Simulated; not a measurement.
# LaC (zincblende): the equilibrium volume

Aim: the volume at which the pressure of LaC (zincblende) vanishes. This structure was made by substitution into a known type, so it needn't be the compound's stable form.

Program: an electronic-structure code. Level of theory: DFT PBE, scalar-relativistic, plane waves, PAW. These are calculated values, not measurements.

### 1 The structure to begin with

Symmetry: F-43m, No. 216, cubic system. Conventional cell: a = 5.714 Å, b = 5.714 Å, c = 5.714 Å, α = 90.00°, β = 90.00°, γ = 90.00°. La (site symmetry -43m) is surrounded by 4 C at 2.47 Å. Around C (site symmetry -43m) lie 4 La at 2.47 Å.

As a file:

```
CELL_PARAMETERS angstrom
0.00000 2.85682 2.85682
2.85682 0.00000 2.85682
2.85682 2.85682 0.00000
ATOMIC_POSITIONS crystal
La 0.00000 0.00000 0.00000
C 0.25000 0.25000 0.25000
```

### 2 The first run

input.yaml reads:

```yaml
crystal:
  lattice:
    - [0.0, 2.856821508, 2.856821508]
    - [2.856821508, 0.0, 2.856821508]
    - [2.856821508, 2.856821508, 0.0]
  atoms:
    - { symbol: La, position: [0.0, 0.0, 0.0] }
    - { symbol: C, position: [0.25, 0.25, 0.25] }
basis:
  ecutwfc: 420
  ecutrho_ratio: 4
kpoints:
  mp_grid: { grid: [10, 10, 10] }
hamiltonian:
  xc: pbe
scf:
  occupations: { method: gaussian, width: 0.05 }
output:
  forces: true
  stress: true
  eigenvalues: true
```

Started as:

```bash
dft run input.yaml --threads 2 --pin off --max-ram 2662MiB --backend cpu --events-out ev --progress --plain --runs-dir out
```

Log, shortened:

```text
Warning: RAYON_NUM_THREADS=2 ignored (pool sized by the plan → 2); use --threads N
[...]
Pseudopotentials: kind: paw
Pseudopotential: La, paw, valence charge 11, recommended cutoff 420 eV (normal), La.paw
Pseudopotential: C, paw, valence charge 4, recommended cutoff 420 eV (normal), C.paw
Functional definition: PBE
[...]
Crystal: 2 atoms, lattice volume = 46.631 Å³
Basis set: ecut = 420 eV, 941 PW (Γ), exchange–correlation on 60×60×60 points (8 copies of the dense FFT grid, shifted against one another)
Bands: 12, of which v1, the nominal top of the filled ones, is band 8 counted from 1 (7 counted from 0)
Symmetry: 24 space group operations
Space group: F-43m (ITA 216), of the structure as read, at distance tolerance 3.6e-5 Å
k-points: 47 of 1000 (time reversal used)
[...]
SCF iter   1: F=—  HF=-6499.942046 eV  |F-HF|=—  |Δ(HF+E_count)|=         —  Δρ=3.45e-3  dr2=4.88e-3  ethr=1.77e-3  ⟨swp⟩=4.1  Hψ=2749  notcnv=0
[...]
SCF iter   6: F=-6499.941922 eV  HF=-6499.941922 eV  |F-HF|=5.08e-8  |Δ(HF+E_count)|=   1.22e-6  Δρ=1.15e-5  dr2=5.51e-8  ethr=6.67e-10  ⟨swp⟩=5.6  Hψ=3126  notcnv=0
[...]
SCF converged after 6 iterations
Free energy (F): -6499.941922 eV
[...]
E sigma→0 (E₀):  -6499.939761 eV
Entropy (-TS):   -0.004323 eV (-2.162 meV/atom)
Fermi energy:    8.726086 eV
[...]
--- Forces (eV/Å), atoms counted from 1 ---
  atom   1  La    -0.00000000     0.00000000     0.00000000
  atom   2  C     -0.00000000     0.00000000     0.00000000
[...]
--- Stress (GPa, compression-positive) ---
        2.280093      -0.000000      -0.000000
       -0.000000       2.280093       0.000000
       -0.000000       0.000000       2.280093
  P = ⅓ Tr σ = 2.2801 GPa (22.801 kbar)
--- Band table (eV; the first three rows and the last of 47) ---
  k-point 0: bands = ["-22.3671", "-5.8136", "-5.8136", "-5.8136", "0.2990", "7.2489", "7.2489", "7.2489", "10.2998", "12.2518", "12.2518", "12.2518"]
[...]
```

Run time: 1.4 s. Hardware: 2 threads of Arm Neoverse V2, shared host; peak memory 0.33 GiB.

Read off: volume 23.316 Å³/atom, pressure 2.28 GPa, no gap.

### 3 Volume 23.670 Å³/atom

Edit input.yaml of step 2 so:

```diff
@@ -2,5 +2,5 @@
   lattice:
-    - [0.0, 2.856821508, 2.856821508]
-    - [2.856821508, 0.0, 2.856821508]
-    - [2.856821508, 2.856821508, 0.0]
+    - [0.0, 2.8712239327, 2.8712239327]
+    - [2.8712239327, 0.0, 2.8712239327]
+    - [2.8712239327, 2.8712239327, 0.0]
   atoms:
```

Started as:

```bash
dft run input.yaml --threads 2 --pin off --max-ram 2662MiB --backend cpu --events-out ev --progress --plain --runs-dir out
```

Log, shortened:

```text
Warning: RAYON_NUM_THREADS=2 ignored (pool sized by the plan → 2); use --threads N
[...]
Pseudopotentials: kind: paw
Pseudopotential: La, paw, valence charge 11, recommended cutoff 420 eV (normal), La.paw
Pseudopotential: C, paw, valence charge 4, recommended cutoff 420 eV (normal), C.paw
Functional definition: PBE
[...]
Crystal: 2 atoms, lattice volume = 47.340 Å³
Basis set: ecut = 420 eV, 941 PW (Γ), exchange–correlation on 60×60×60 points (8 copies of the dense FFT grid, shifted against one another)
Bands: 12, of which v1, the nominal top of the filled ones, is band 8 counted from 1 (7 counted from 0)
Symmetry: 24 space group operations
Space group: F-43m (ITA 216), of the structure as read, at distance tolerance 3.6e-5 Å
k-points: 47 of 1000 (time reversal used)
[...]
SCF iter   1: F=—  HF=-6499.949801 eV  |F-HF|=—  |Δ(HF+E_count)|=         —  Δρ=3.40e-3  dr2=4.88e-3  ethr=1.77e-3  ⟨swp⟩=4.2  Hψ=2761  notcnv=0
[...]
SCF iter   6: F=-6499.949527 eV  HF=-6499.949527 eV  |F-HF|=4.52e-8  |Δ(HF+E_count)|=   1.34e-6  Δρ=1.22e-5  dr2=6.56e-8  ethr=6.67e-10  ⟨swp⟩=5.5  Hψ=3082  notcnv=0
[...]
SCF converged after 6 iterations
Free energy (F): -6499.949527 eV
[...]
E sigma→0 (E₀):  -6499.947298 eV
Entropy (-TS):   -0.004456 eV (-2.228 meV/atom)
Fermi energy:    8.550213 eV
[...]
--- Forces (eV/Å), atoms counted from 1 ---
  atom   1  La    -0.00000000     0.00000000    -0.00000000
  atom   2  C     -0.00000000     0.00000000     0.00000000
[...]
--- Stress (GPa, compression-positive) ---
        1.174429      -0.000000      -0.000000
        0.000000       1.174429       0.000000
       -0.000000       0.000000       1.174429
  P = ⅓ Tr σ = 1.1744 GPa (11.744 kbar)
--- Band table (eV; the first three rows and the last of 47) ---
  k-point 0: bands = ["-22.5787", "-6.0347", "-6.0347", "-6.0347", "0.1391", "7.1127", "7.1127", "7.1127", "10.1111", "12.0339", "12.0339", "12.0339"]
[...]
```

Run time: 1.5 s. Hardware: 2 threads of Arm Neoverse V2, shared host; peak memory 0.33 GiB.

Result: volume 23.670 Å³/atom, pressure 1.17 GPa, metallic.

### 4 Next volume: 24.082 Å³/atom

Edit input.yaml of step 3 so:

```diff
@@ -2,5 +2,5 @@
   lattice:
-    - [0.0, 2.8712239327, 2.8712239327]
-    - [2.8712239327, 0.0, 2.8712239327]
-    - [2.8712239327, 2.8712239327, 0.0]
+    - [0.0, 2.8877638426, 2.8877638426]
+    - [2.8877638426, 0.0, 2.8877638426]
+    - [2.8877638426, 2.8877638426, 0.0]
   atoms:
```

Started as:

```bash
dft run input.yaml --threads 2 --pin off --max-ram 2662MiB --backend cpu --events-out ev --progress --plain --runs-dir out
```

Log, shortened:

```text
Warning: RAYON_NUM_THREADS=2 ignored (pool sized by the plan → 2); use --threads N
[...]
Pseudopotentials: kind: paw
Pseudopotential: La, paw, valence charge 11, recommended cutoff 420 eV (normal), La.paw
Pseudopotential: C, paw, valence charge 4, recommended cutoff 420 eV (normal), C.paw
Functional definition: PBE
[...]
Crystal: 2 atoms, lattice volume = 48.163 Å³
Basis set: ecut = 420 eV, 941 PW (Γ), exchange–correlation on 60×60×60 points (8 copies of the dense FFT grid, shifted against one another)
Bands: 12, of which v1, the nominal top of the filled ones, is band 8 counted from 1 (7 counted from 0)
Symmetry: 24 space group operations
Space group: F-43m (ITA 216), of the structure as read, at distance tolerance 3.6e-5 Å
k-points: 47 of 1000 (time reversal used)
[...]
SCF iter   1: F=—  HF=-6499.952760 eV  |F-HF|=—  |Δ(HF+E_count)|=         —  Δρ=3.34e-3  dr2=4.88e-3  ethr=1.77e-3  ⟨swp⟩=4.1  Hψ=2749  notcnv=0
[...]
SCF iter   6: F=-6499.952423 eV  HF=-6499.952423 eV  |F-HF|=4.04e-8  |Δ(HF+E_count)|=   1.46e-6  Δρ=1.25e-5  dr2=7.19e-8  ethr=6.67e-10  ⟨swp⟩=5.5  Hψ=3079  notcnv=0
[...]
SCF converged after 6 iterations
Free energy (F): -6499.952423 eV
[...]
E sigma→0 (E₀):  -6499.950113 eV
Entropy (-TS):   -0.004620 eV (-2.310 meV/atom)
Fermi energy:    8.352509 eV
[...]
--- Forces (eV/Å), atoms counted from 1 ---
  atom   1  La    -0.00000000     0.00000000     0.00000000
  atom   2  C     -0.00000000     0.00000000     0.00000000
[...]
--- Stress (GPa, compression-positive) ---
       -0.017739      -0.000000      -0.000000
       -0.000000      -0.017739       0.000000
       -0.000000       0.000000      -0.017739
  P = ⅓ Tr σ = -0.0177 GPa (-0.177 kbar)
--- Band table (eV; the first three rows and the last of 47) ---
  k-point 0: bands = ["-22.8187", "-6.2847", "-6.2847", "-6.2847", "-0.0396", "6.9593", "6.9593", "6.9593", "9.8981", "11.7873", "11.7873", "11.7873"]
[...]
```

It took 1.5 s on 2 threads of Arm Neoverse V2, shared host; peak memory 0.34 GiB.

In short: volume 24.082 Å³/atom, pressure -0.02 GPa, a metal on this mesh.

### 5 The way to zero pressure

```csv
step,level,mesh,relaxed,volume (Å³/atom),pressure (GPa)
2,PBE,10×10×10,nothing,23.316,2.28
3,PBE,10×10×10,nothing,23.670,1.17
4,PBE,10×10×10,nothing,24.082,-0.02
```

How the cell compares, before and after:

| cell as typed | before | after | change |
| --- | --- | --- | --- |
| a (Å) | 4.040 | 4.084 | +1.1 % |
| b (Å) | 4.040 | 4.084 | +1.1 % |
| c (Å) | 4.040 | 4.084 | +1.1 % |
| volume (Å³/atom) | 23.316 | 24.082 | +3.3 % |
| shortest distance (Å) | 2.474 | 2.501 | +1.1 % |
| space group | F-43m | F-43m | same |

### 6 Outcome

| quantity | value |
| --- | --- |
| volume | 24.082 Å³/atom |
| pressure | -0.02 GPa |
| conventional cell | a = 5.776 Å, b = 5.776 Å, c = 5.776 Å, α = 90.00°, β = 90.00°, γ = 90.00° |
| gap on the mesh | none (metal) |

In words: From the first run shown, the volume went from 23.32 to 24.08 Å³/atom (+3.3 %) in 3 runs, where the pressure is zero within 0.02 GPa.
